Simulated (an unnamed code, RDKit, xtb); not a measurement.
**C5H8F2S: ranking a sample of isomers**

A sample of isomers of C5H8F2S is drawn. Aim: find which of them has the lowest free energy at 298.15 K, then its properties. The sample is small against all isomers, and the most stable one of this formula need not be in it.

The funnel: GFN2-xTB relaxations, single points with a density functional, relaxations at r2SCAN-D4/def2-SVP, harmonic vibrations (at GFN2-xTB), and a last energy at a higher level. All values are calculated.

### Step 1. Possible bonding patterns

Isomers were taken from a list of plausible structures; this is a sample, not all of them. That gives 14 candidates.

```
label                       SMILES     spin
 c076                CCS/C=C/C(F)F  singlet
 c134         FC[C@@H]1SCC[C@@H]1F  singlet
 c243       CCC1[C@@H](F)S[C@@H]1F  singlet
 c248                  F/C=C\CCSCF  singlet
 c258                CCC(=S)CC(F)F  singlet
 c602          CS/C=C(/F)[C@H](C)F  singlet
 c607              CS/C(C)=C\C(F)F  singlet
 c664        CS[C@@]1(F)CC[C@@H]1F  singlet
 c697    CSC[C@H]1[C@H](F)[C@@H]1F  singlet
 c732                CCSC(C)=C(F)F  singlet
 c767                C=C(C)SCC(F)F  singlet
 c806  C[C@@H]1S[C@@H](F)C[C@@H]1F  singlet
 c837               CC1(SC(F)F)CC1  singlet
 c921            CC(=S)C[C@H](F)CF  singlet
```

Candidates are built by distance geometry, with a force field where one applies, in up to four conformers (letters a to d).

Q: Predict the outcome of this search (final energies at CCSD(T)/def2-SVP + MP2/def2-TZVPP - MP2/def2-SVP).

| quantity | value |
| --- | --- |
| lowest structure found | C[C@@H]1S[C@@H](F)C[C@@H]1F, singlet |
| next finalist | FC[C@@H]1SCC[C@@H]1F, singlet, 1.8 kcal/mol higher in G |
| share at equilibrium, among the finalists | 95.4 % |

The lowest structure found is `C[C@@H]1S[C@@H](F)C[C@@H]1F`. The margin, 1.8 kcal/mol, is modest. GFN2-xTB, HF/STO-3G, r2SCAN-D4/def2-SVP, r2SCAN-D4/def2-SVP, relaxed and MP2/def2-SVP already put its bonding pattern lowest among the structures in one piece; HF/def2-SVP favours the singlet FC[C@@H]1SCC[C@@H]1F. 18 minima inside the window were never screened. Lowest found is not proven lowest: the search is finite, and each finalist counts with one conformer. Only 14 drawn patterns were tried, so whole families of isomers are missing, and the result ranks this sample alone.

One program was a development build of the unnamed code.
